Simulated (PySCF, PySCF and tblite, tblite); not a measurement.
# C₅H₉NO: a scan of ring puckering, part 2 of 4

PySCF and tblite. Atoms count from 0. Earlier steps stand in the parts before.

### 9 Shieldings, coordinate held at 6.7: PBE0/pcSseg-1

Job settings and geometry (Å):

```
{"job": {"kind": "nmr", "xc": "PBE0", "basis": "pcSseg-1", "every": 1, "pop": false}, "charge": 0, "multiplicity": 1}
C      2.359458     0.235316     0.356059
O      1.812427    -0.697125    -0.551526
C      0.487490    -1.054653    -0.269572
C     -0.526803     0.039471    -0.602754
C     -2.012688    -0.354107    -0.388971
C     -1.875312     0.627566     0.725983
N     -0.701648     1.058090     0.460368
H      2.424340    -0.196116     1.362582
H      3.359909     0.461047    -0.007887
H      1.761897     1.149401     0.401961
H      0.279768    -1.924851    -0.900027
H      0.376923    -1.340900     0.787846
H     -0.280703     0.483887    -1.569891
H     -2.219687    -1.392754    -0.133408
H     -2.680496    -0.029339    -1.183723
H     -2.546603     0.978873     1.491710
```

The log of the run:

```text
coarse grid: 13160 points
cycle   1  E = -325.3087967493  dE =  9.875e-01  |g| = 5.717e-01  |ddm| = 3.453e+00
cycle   2  E = -325.2289532734  dE =  7.984e-02  |g| = 8.722e-01  |ddm| = 1.304e+00
cycle   3  E = -325.3742372056  dE = -1.453e-01  |g| = 1.063e-01  |ddm| = 8.415e-01
cycle   4  E = -325.3759208096  dE = -1.684e-03  |g| = 6.082e-02  |ddm| = 9.946e-02
cycle   5  E = -325.3766748780  dE = -7.541e-04  |g| = 1.453e-02  |ddm| = 4.722e-02
cycle   6  E = -325.3767159807  dE = -4.110e-05  |g| = 4.442e-03  |ddm| = 1.399e-02
cycle   7  E = -325.3767200976  dE = -4.117e-06  |g| = 4.752e-04  |ddm| = 3.573e-03
final grid: 126592 points
cycle   8  E = -325.4286269637  dE = -3.269e-05  |g| = 1.171e-02  |ddm| = 2.999e-02
cycle   9  E = -325.4286012641  dE =  2.570e-05  |g| = 1.677e-02  |ddm| = 2.020e-02
cycle  10  E = -325.4286539545  dE = -5.269e-05  |g| = 1.632e-03  |ddm| = 1.237e-02
cycle  11  E = -325.4286545256  dE = -5.712e-07  |g| = 3.542e-04  |ddm| = 1.423e-03
cycle  12  E = -325.4286545438  dE = -1.819e-08  |g| = 1.932e-04  |ddm| = 3.644e-04
cycle  13  E = -325.4286545516  dE = -7.804e-09  |g| = 3.307e-05  |ddm| = 1.585e-04
cycle  14  E = -325.4286545518  dE = -2.235e-10  |g| = 7.236e-06  |ddm| = 3.384e-05
converged SCF energy = -325.4286545518

GIAO shielding tensors (ppm)
atom      isotropic    diamagn.    paramagn.     s11        s22        s33       span
  0 C      125.864     246.237    -120.372     93.470    104.133    179.991     86.521
  1 O      301.646     393.560     -91.914    246.630    309.746    348.562    101.932
  2 C      106.670     244.637    -137.967     75.781     97.868    146.361     70.580
  3 C      113.297     248.912    -135.614     91.323    123.445    125.123     33.800
  4 C      146.798     256.250    -109.453    132.551    140.834    167.008     34.457
  5 C       -4.316     256.752    -261.068   -130.038     -6.369    123.458    253.497
  6 N     -193.422     324.635    -518.057   -586.295   -180.951    186.980    773.275
  7 H       28.507      29.420      -0.914     25.200     26.188     34.132      8.932
  8 H       27.937      28.318      -0.381     24.162     25.787     33.861      9.700
  9 H       27.137      30.309      -3.172     22.803     26.363     32.246      9.443
 10 H       27.507      30.166      -2.659     22.723     28.213     31.585      8.862
 11 H       28.606      31.176      -2.570     24.610     28.984     32.224      7.613
 12 H       27.354      31.871      -4.518     24.989     27.458     29.614      4.625
 13 H       29.307      31.376      -2.069     26.034     28.506     33.381      7.347
 14 H       28.433      30.692      -2.259     25.741     27.298     32.259      6.518
 15 H       23.216      31.103      -7.886     21.534     23.862     24.253      2.720
```

Wall time 18 s (1 thread of Intel Xeon at 2.80GHz, shared host); peak memory 0.82 GiB.

This run: HOMO -7.14 eV, LUMO -0.27 eV; dipole 2.37 D.

### 10 Shieldings, coordinate held at 31.7: PBE0/pcSseg-1

Job settings and geometry (Å):

```
{"job": {"kind": "nmr", "xc": "PBE0", "basis": "pcSseg-1", "every": 1, "pop": false}, "charge": 0, "multiplicity": 1}
C      2.260971     0.291415     0.380836
O      1.786717    -0.752383    -0.443086
C      0.443851    -1.071321    -0.218650
C     -0.519827    -0.014277    -0.736144
C     -2.011310    -0.299740    -0.437930
C     -1.598831     0.431168     0.795465
N     -0.723357     1.175263     0.221796
H      2.285080    -0.025509     1.430846
H      3.270664     0.514183     0.043636
H      1.630732     1.181597     0.296760
H      0.264377    -1.998879    -0.772521
H      0.253205    -1.249903     0.853577
H     -0.242093     0.274602    -1.756119
H     -2.349464    -1.340120    -0.410088
H     -2.669927     0.303982    -1.048964
H     -2.088550     0.611137     1.742133
```

The log of the run:

```text
coarse grid: 13160 points
cycle   1  E = -325.2758465482  dE =  1.004e+00  |g| = 5.711e-01  |ddm| = 3.468e+00
cycle   2  E = -325.1765047177  dE =  9.934e-02  |g| = 9.200e-01  |ddm| = 1.378e+00
cycle   3  E = -325.3399509754  dE = -1.634e-01  |g| = 1.277e-01  |ddm| = 9.170e-01
cycle   4  E = -325.3424221699  dE = -2.471e-03  |g| = 7.373e-02  |ddm| = 1.320e-01
cycle   5  E = -325.3435199124  dE = -1.098e-03  |g| = 1.486e-02  |ddm| = 5.926e-02
cycle   6  E = -325.3435644369  dE = -4.452e-05  |g| = 4.694e-03  |ddm| = 1.577e-02
cycle   7  E = -325.3435691321  dE = -4.695e-06  |g| = 5.956e-04  |ddm| = 4.038e-03
final grid: 126592 points
cycle   8  E = -325.3956805042  dE = -3.305e-05  |g| = 1.186e-02  |ddm| = 3.409e-02
cycle   9  E = -325.3956530306  dE =  2.747e-05  |g| = 1.713e-02  |ddm| = 2.152e-02
cycle  10  E = -325.3957080892  dE = -5.506e-05  |g| = 1.591e-03  |ddm| = 1.317e-02
cycle  11  E = -325.3957086205  dE = -5.312e-07  |g| = 3.916e-04  |ddm| = 1.469e-03
cycle  12  E = -325.3957086417  dE = -2.128e-08  |g| = 2.270e-04  |ddm| = 4.721e-04
cycle  13  E = -325.3957086527  dE = -1.095e-08  |g| = 3.661e-05  |ddm| = 1.914e-04
cycle  14  E = -325.3957086530  dE = -2.717e-10  |g| = 9.604e-06  |ddm| = 3.645e-05
converged SCF energy = -325.3957086530

GIAO shielding tensors (ppm)
atom      isotropic    diamagn.    paramagn.     s11        s22        s33       span
  0 C      126.777     246.723    -119.946     94.438    107.797    178.097     83.659
  1 O      286.588     393.120    -106.532    210.857    310.180    338.728    127.871
  2 C       95.101     244.727    -149.625     59.701    103.203    122.401     62.700
  3 C      109.991     248.264    -138.273     78.453    119.565    131.954     53.500
  4 C      149.394     255.460    -106.066    130.792    142.420    174.971     44.179
  5 C      -17.073     253.937    -271.010   -142.525    -31.400    122.706    265.232
  6 N     -228.935     325.017    -553.952   -617.262   -255.122    185.578    802.840
  7 H       28.721      29.559      -0.838     25.414     26.449     34.299      8.885
  8 H       27.987      28.432      -0.444     24.291     25.915     33.756      9.464
  9 H       27.475      30.335      -2.860     23.234     27.408     31.783      8.549
 10 H       26.934      29.679      -2.746     22.545     27.977     30.279      7.734
 11 H       28.964      30.710      -1.746     25.299     29.337     32.257      6.958
 12 H       27.158      31.698      -4.541     24.897     26.680     29.896      4.999
 13 H       29.365      31.111      -1.745     25.798     27.694     34.603      8.804
 14 H       28.564      31.330      -2.766     24.975     27.717     33.000      8.025
 15 H       22.615      31.218      -8.604     19.678     23.184     24.982      5.305
```

Wall time 18 s (1 thread of Intel Xeon at 2.80GHz, shared host); peak memory 0.76 GiB.

This run: HOMO -7.02 eV, LUMO -0.87 eV; dipole 2.20 D.

### 11 Shieldings, coordinate held at -25.7: PBE0/pcSseg-1

Job settings and geometry (Å):

```
{"job": {"kind": "nmr", "xc": "PBE0", "basis": "pcSseg-1", "every": 1, "pop": false}, "charge": 0, "multiplicity": 1}
C      2.383721     0.202270     0.312012
O      1.824743    -0.617870    -0.690294
C      0.535333    -1.077481    -0.376552
C     -0.523903     0.021513    -0.412792
C     -2.013941    -0.388301    -0.311996
C     -2.013614     0.838869     0.534293
N     -0.779748     0.799395     0.873408
H      2.477319    -0.347951     1.255778
H      3.371520     0.488859    -0.043025
H      1.776124     1.094394     0.487884
H      0.296208    -1.824298    -1.140338
H      0.528035    -1.559199     0.613467
H     -0.319062     0.717635    -1.221067
H     -2.137895    -1.279263     0.292827
H     -2.611886    -0.455970    -1.223554
H     -2.800715     1.418617     0.991496
```

The log of the run:

```text
coarse grid: 13160 points
cycle   1  E = -325.2878950153  dE =  9.818e-01  |g| = 5.725e-01  |ddm| = 3.462e+00
cycle   2  E = -325.2031534887  dE =  8.474e-02  |g| = 8.850e-01  |ddm| = 1.311e+00
cycle   3  E = -325.3532229591  dE = -1.501e-01  |g| = 1.164e-01  |ddm| = 8.367e-01
cycle   4  E = -325.3551734847  dE = -1.951e-03  |g| = 6.959e-02  |ddm| = 1.150e-01
cycle   5  E = -325.3561572091  dE = -9.837e-04  |g| = 1.441e-02  |ddm| = 5.440e-02
cycle   6  E = -325.3561983976  dE = -4.119e-05  |g| = 4.426e-03  |ddm| = 1.436e-02
cycle   7  E = -325.3562025441  dE = -4.146e-06  |g| = 5.826e-04  |ddm| = 3.625e-03
final grid: 126592 points
cycle   8  E = -325.4089583124  dE = -3.757e-05  |g| = 1.174e-02  |ddm| = 3.053e-02
cycle   9  E = -325.4089334446  dE =  2.487e-05  |g| = 1.667e-02  |ddm| = 2.022e-02
cycle  10  E = -325.4089855995  dE = -5.215e-05  |g| = 1.661e-03  |ddm| = 1.239e-02
cycle  11  E = -325.4089861825  dE = -5.830e-07  |g| = 3.932e-04  |ddm| = 1.562e-03
cycle  12  E = -325.4089862042  dE = -2.170e-08  |g| = 2.214e-04  |ddm| = 3.854e-04
cycle  13  E = -325.4089862146  dE = -1.035e-08  |g| = 3.649e-05  |ddm| = 1.843e-04
cycle  14  E = -325.4089862148  dE = -2.779e-10  |g| = 9.054e-06  |ddm| = 3.656e-05
converged SCF energy = -325.4089862148

GIAO shielding tensors (ppm)
atom      isotropic    diamagn.    paramagn.     s11        s22        s33       span
  0 C      125.658     246.262    -120.603     92.865    105.058    179.052     86.188
  1 O      301.831     393.596     -91.765    249.590    308.792    347.113     97.523
  2 C      107.324     244.166    -136.842     81.435     92.711    147.826     66.390
  3 C      113.468     249.490    -136.022     88.205    116.078    136.121     47.915
  4 C      149.383     253.398    -104.014    130.643    144.531    172.975     42.332
  5 C      -10.166     256.803    -266.969   -139.020    -17.208    125.730    264.750
  6 N     -203.497     324.775    -528.272   -593.532   -190.074    173.115    766.647
  7 H       28.404      29.435      -1.031     25.062     26.142     34.009      8.947
  8 H       27.884      28.338      -0.454     24.086     25.784     33.781      9.695
  9 H       27.383      30.739      -3.356     23.496     26.081     32.573      9.077
 10 H       27.851      29.691      -1.841     23.444     28.136     31.971      8.527
 11 H       28.107      30.961      -2.854     24.128     28.360     31.833      7.705
 12 H       27.831      32.428      -4.597     24.902     27.064     31.526      6.624
 13 H       29.188      31.575      -2.388     26.309     29.057     32.197      5.889
 14 H       28.902      30.335      -1.433     25.300     26.871     34.533      9.233
 15 H       22.740      31.129      -8.389     20.906     23.177     24.136      3.229
```

It took 18 s on 1 thread of Intel Xeon at 2.80GHz, shared host; peak memory 0.76 GiB.

In short: HOMO -7.11 eV, LUMO -0.67 eV; dipole 2.19 D.

### 12 Shieldings, coordinate held at -13.2: PBE0/pcSseg-1

Job settings and geometry (Å):

```
{"job": {"kind": "nmr", "xc": "PBE0", "basis": "pcSseg-1", "every": 1, "pop": false}, "charge": 0, "multiplicity": 1}
C      2.370120     0.216891     0.316721
O      1.830129    -0.667538    -0.641156
C      0.523953    -1.083318    -0.339252
C     -0.513949     0.030501    -0.460542
C     -2.009704    -0.362084    -0.345604
C     -1.988572     0.771228     0.623612
N     -0.721711     0.895183     0.737911
H      2.412253    -0.258437     1.303931
H      3.377749     0.452134    -0.019392
H      1.779385     1.133304     0.396460
H      0.288267    -1.865522    -1.067738
H      0.479900    -1.510518     0.675123
H     -0.293409     0.651206    -1.328219
H     -2.150292    -1.320673     0.146755
H     -2.634533    -0.301745    -1.237002
H     -2.751328     1.265206     1.202106
```

The log of the run:

```text
coarse grid: 13160 points
cycle   1  E = -325.3041739969  dE =  9.848e-01  |g| = 5.715e-01  |ddm| = 3.455e+00
cycle   2  E = -325.2256407458  dE =  7.853e-02  |g| = 8.688e-01  |ddm| = 1.286e+00
cycle   3  E = -325.3696838547  dE = -1.440e-01  |g| = 1.066e-01  |ddm| = 8.186e-01
cycle   4  E = -325.3713357709  dE = -1.652e-03  |g| = 6.246e-02  |ddm| = 1.003e-01
cycle   5  E = -325.3721301300  dE = -7.944e-04  |g| = 1.454e-02  |ddm| = 4.824e-02
cycle   6  E = -325.3721715133  dE = -4.138e-05  |g| = 4.382e-03  |ddm| = 1.394e-02
cycle   7  E = -325.3721755340  dE = -4.021e-06  |g| = 5.072e-04  |ddm| = 3.469e-03
final grid: 126592 points
cycle   8  E = -325.4248543079  dE = -3.729e-05  |g| = 1.171e-02  |ddm| = 3.015e-02
cycle   9  E = -325.4248292171  dE =  2.509e-05  |g| = 1.670e-02  |ddm| = 1.983e-02
cycle  10  E = -325.4248812805  dE = -5.206e-05  |g| = 1.649e-03  |ddm| = 1.220e-02
cycle  11  E = -325.4248818603  dE = -5.798e-07  |g| = 3.762e-04  |ddm| = 1.492e-03
cycle  12  E = -325.4248818809  dE = -2.052e-08  |g| = 2.039e-04  |ddm| = 3.547e-04
cycle  13  E = -325.4248818896  dE = -8.719e-09  |g| = 3.621e-05  |ddm| = 1.699e-04
cycle  14  E = -325.4248818898  dE = -2.742e-10  |g| = 7.874e-06  |ddm| = 3.658e-05
converged SCF energy = -325.4248818898

GIAO shielding tensors (ppm)
atom      isotropic    diamagn.    paramagn.     s11        s22        s33       span
  0 C      125.425     246.335    -120.911     93.197    104.497    178.580     85.383
  1 O      303.013     393.569     -90.556    252.393    307.871    348.774     96.381
  2 C      109.113     244.499    -135.385     81.694     94.156    151.490     69.796
  3 C      113.807     249.378    -135.571     91.134    116.799    133.488     42.354
  4 C      147.421     254.734    -107.313    131.889    143.131    167.243     35.354
  5 C       -5.226     257.154    -262.380   -132.816     -7.852    124.991    257.807
  6 N     -193.247     325.099    -518.346   -584.458   -172.439    177.156    761.614
  7 H       28.437      29.525      -1.088     25.180     26.130     34.000      8.820
  8 H       27.900      28.327      -0.427     24.108     25.789     33.803      9.695
  9 H       27.173      30.605      -3.432     23.081     26.001     32.438      9.356
 10 H       27.841      29.946      -2.104     23.296     28.225     32.003      8.708
 11 H       28.245      31.056      -2.811     24.101     28.657     31.977      7.875
 12 H       27.517      32.101      -4.584     25.091     26.890     30.571      5.479
 13 H       29.122      31.527      -2.406     26.429     29.020     31.915      5.486
 14 H       28.739      30.387      -1.648     25.476     27.000     33.741      8.265
 15 H       23.096      31.042      -7.946     21.648     23.551     24.089      2.441
```

Run time: 19 s. Hardware: 1 thread of Intel Xeon at 2.80GHz, shared host; peak memory 0.82 GiB.

Key values: HOMO -7.16 eV, LUMO -0.37 eV; dipole 2.34 D.

### 13 Shieldings, coordinate held at 0: PBE0/pcSseg-1

Job settings and geometry (Å):

```
{"job": {"kind": "nmr", "xc": "PBE0", "basis": "pcSseg-1", "every": 1, "pop": false}, "charge": 0, "multiplicity": 1}
C      2.364265     0.228671     0.343492
O      1.821378    -0.691546    -0.578943
C      0.501407    -1.066807    -0.291937
C     -0.520046     0.039963    -0.553307
C     -2.010307    -0.355422    -0.374771
C     -1.923489     0.679828     0.695979
N     -0.697937     1.009659     0.552802
H      2.420311    -0.213046     1.345869
H      3.367699     0.456193    -0.010203
H      1.769621     1.144126     0.395974
H      0.285716    -1.906535    -0.959975
H      0.411023    -1.404882     0.752484
H     -0.280386     0.543415    -1.491955
H     -2.188094    -1.374958    -0.037160
H     -2.668894    -0.124109    -1.209869
H     -2.633995     1.079257     1.400271
```

The log of the run:

```text
coarse grid: 13160 points
cycle   1  E = -325.3097280401  dE =  9.853e-01  |g| = 5.719e-01  |ddm| = 3.452e+00
cycle   2  E = -325.2314597542  dE =  7.827e-02  |g| = 8.684e-01  |ddm| = 1.291e+00
cycle   3  E = -325.3753362698  dE = -1.439e-01  |g| = 1.051e-01  |ddm| = 8.272e-01
cycle   4  E = -325.3769723450  dE = -1.636e-03  |g| = 6.024e-02  |ddm| = 9.733e-02
cycle   5  E = -325.3777123102  dE = -7.400e-04  |g| = 1.452e-02  |ddm| = 4.650e-02
cycle   6  E = -325.3777533650  dE = -4.105e-05  |g| = 4.412e-03  |ddm| = 1.382e-02
cycle   7  E = -325.3777574231  dE = -4.058e-06  |g| = 4.763e-04  |ddm| = 3.487e-03
final grid: 126592 points
cycle   8  E = -325.4298298993  dE = -3.398e-05  |g| = 1.177e-02  |ddm| = 3.122e-02
cycle   9  E = -325.4298039828  dE =  2.592e-05  |g| = 1.685e-02  |ddm| = 2.015e-02
cycle  10  E = -325.4298572217  dE = -5.324e-05  |g| = 1.670e-03  |ddm| = 1.234e-02
cycle  11  E = -325.4298578201  dE = -5.984e-07  |g| = 3.642e-04  |ddm| = 1.442e-03
cycle  12  E = -325.4298578398  dE = -1.976e-08  |g| = 1.932e-04  |ddm| = 3.589e-04
cycle  13  E = -325.4298578476  dE = -7.779e-09  |g| = 3.300e-05  |ddm| = 1.596e-04
cycle  14  E = -325.4298578478  dE = -2.236e-10  |g| = 7.258e-06  |ddm| = 3.469e-05
converged SCF energy = -325.4298578478

GIAO shielding tensors (ppm)
atom      isotropic    diamagn.    paramagn.     s11        s22        s33       span
  0 C      125.700     246.252    -120.552     93.481    104.044    179.575     86.094
  1 O      302.959     393.582     -90.623    250.650    308.886    349.342     98.692
  2 C      108.440     244.648    -136.208     78.810     96.499    150.011     71.201
  3 C      113.713     249.033    -135.320     92.324    120.789    128.026     35.702
  4 C      146.859     255.959    -109.100    133.986    140.120    166.472     32.486
  5 C       -3.344     257.008    -260.351   -129.514     -4.525    124.008    253.522
  6 N     -191.122     324.887    -516.009   -583.651   -173.091    183.375    767.026
  7 H       28.480      29.458      -0.978     25.200     26.155     34.084      8.885
  8 H       27.932      28.327      -0.394     24.150     25.792     33.855      9.706
  9 H       27.071      30.389      -3.317     22.757     26.165     32.292      9.536
 10 H       27.664      30.141      -2.477     22.941     28.250     31.803      8.862
 11 H       28.455      31.159      -2.704     24.364     28.873     32.127      7.762
 12 H       27.363      31.869      -4.505     25.040     27.251     29.799      4.760
 13 H       29.225      31.429      -2.204     26.189     28.672     32.813      6.624
 14 H       28.521      30.547      -2.026     25.708     27.175     32.681      6.974
 15 H       23.244      31.027      -7.782     21.831     23.903     23.999      2.168
```

Run time: 19 s. Hardware: 1 thread of Intel Xeon at 2.80GHz, shared host; peak memory 0.81 GiB.

This run: HOMO -7.14 eV, LUMO -0.24 eV; dipole 2.39 D.

### 14 Shieldings, coordinate held at 13.3: PBE0/pcSseg-1

Job settings and geometry (Å):

```
{"job": {"kind": "nmr", "xc": "PBE0", "basis": "pcSseg-1", "every": 1, "pop": false}, "charge": 0, "multiplicity": 1}
C      2.324474     0.252099     0.365846
O      1.805830    -0.720876    -0.515860
C      0.472896    -1.060724    -0.257917
C     -0.520910     0.031769    -0.649883
C     -2.004692    -0.342429    -0.399104
C     -1.794682     0.574524     0.758902
N     -0.686807     1.091396     0.380752
H      2.381361    -0.142636     1.387784
H      3.326035     0.481625     0.008527
H      1.708590     1.155354     0.369998
H      0.272239    -1.947427    -0.867435
H      0.330488    -1.314458     0.804579
H     -0.263523     0.423558    -1.637530
H     -2.247628    -1.390570    -0.222812
H     -2.677511     0.077539    -1.141710
H     -2.413968     0.882216     1.585484
```

The log of the run:

```text
coarse grid: 13160 points
cycle   1  E = -325.3050503219  dE =  9.949e-01  |g| = 5.706e-01  |ddm| = 3.454e+00
cycle   2  E = -325.2227800934  dE =  8.227e-02  |g| = 8.775e-01  |ddm| = 1.316e+00
cycle   3  E = -325.3700827468  dE = -1.473e-01  |g| = 1.089e-01  |ddm| = 8.553e-01
cycle   4  E = -325.3718527111  dE = -1.770e-03  |g| = 6.241e-02  |ddm| = 1.036e-01
cycle   5  E = -325.3726455704  dE = -7.929e-04  |g| = 1.458e-02  |ddm| = 4.883e-02
cycle   6  E = -325.3726871084  dE = -4.154e-05  |g| = 4.498e-03  |ddm| = 1.429e-02
cycle   7  E = -325.3726913420  dE = -4.234e-06  |g| = 4.815e-04  |ddm| = 3.698e-03
final grid: 126592 points
cycle   8  E = -325.4247101534  dE = -3.267e-05  |g| = 1.166e-02  |ddm| = 3.125e-02
cycle   9  E = -325.4246846399  dE =  2.551e-05  |g| = 1.671e-02  |ddm| = 2.034e-02
cycle  10  E = -325.4247367860  dE = -5.215e-05  |g| = 1.592e-03  |ddm| = 1.242e-02
cycle  11  E = -325.4247373272  dE = -5.412e-07  |g| = 3.535e-04  |ddm| = 1.413e-03
cycle  12  E = -325.4247373451  dE = -1.790e-08  |g| = 1.956e-04  |ddm| = 3.814e-04
cycle  13  E = -325.4247373531  dE = -8.033e-09  |g| = 3.522e-05  |ddm| = 1.627e-04
cycle  14  E = -325.4247373534  dE = -2.534e-10  |g| = 7.476e-06  |ddm| = 3.455e-05
converged SCF energy = -325.4247373534

GIAO shielding tensors (ppm)
atom      isotropic    diamagn.    paramagn.     s11        s22        s33       span
  0 C      126.175     246.462    -120.287     94.121    104.859    179.546     85.425
  1 O      298.325     393.472     -95.147    238.761    310.152    346.062    107.301
  2 C      103.715     244.640    -140.925     71.646     99.376    140.122     68.476
  3 C      112.785     249.008    -136.223     88.949    122.537    126.870     37.921
  4 C      146.884     256.161    -109.277    130.722    142.018    167.912     37.190
  5 C       -6.495     256.306    -262.801   -131.838    -10.669    123.022    254.860
  6 N     -198.730     324.456    -523.186   -591.278   -193.497    188.586    779.864
  7 H       28.571      29.476      -0.905     25.259     26.245     34.209      8.951
  8 H       27.964      28.390      -0.426     24.202     25.842     33.848      9.646
  9 H       27.143      30.274      -3.130     22.782     26.643     32.005      9.223
 10 H       27.328      30.097      -2.770     22.613     28.129     31.240      8.627
 11 H       28.750      31.091      -2.341     24.819     29.107     32.324      7.505
 12 H       27.361      31.905      -4.544     24.981     27.431     29.670      4.688
 13 H       29.379      31.292      -1.913     25.898     28.338     33.901      8.003
 14 H       28.394      30.854      -2.461     25.688     27.384     32.108      6.420
 15 H       23.123      31.196      -8.074     21.105     23.737     24.526      3.421
```

Wall time 19 s (1 thread of Intel Xeon at 2.80GHz, shared host); peak memory 0.75 GiB.

Key values: HOMO -7.13 eV, LUMO -0.39 eV; dipole 2.37 D.

(Part 2 of 4 ends here.)
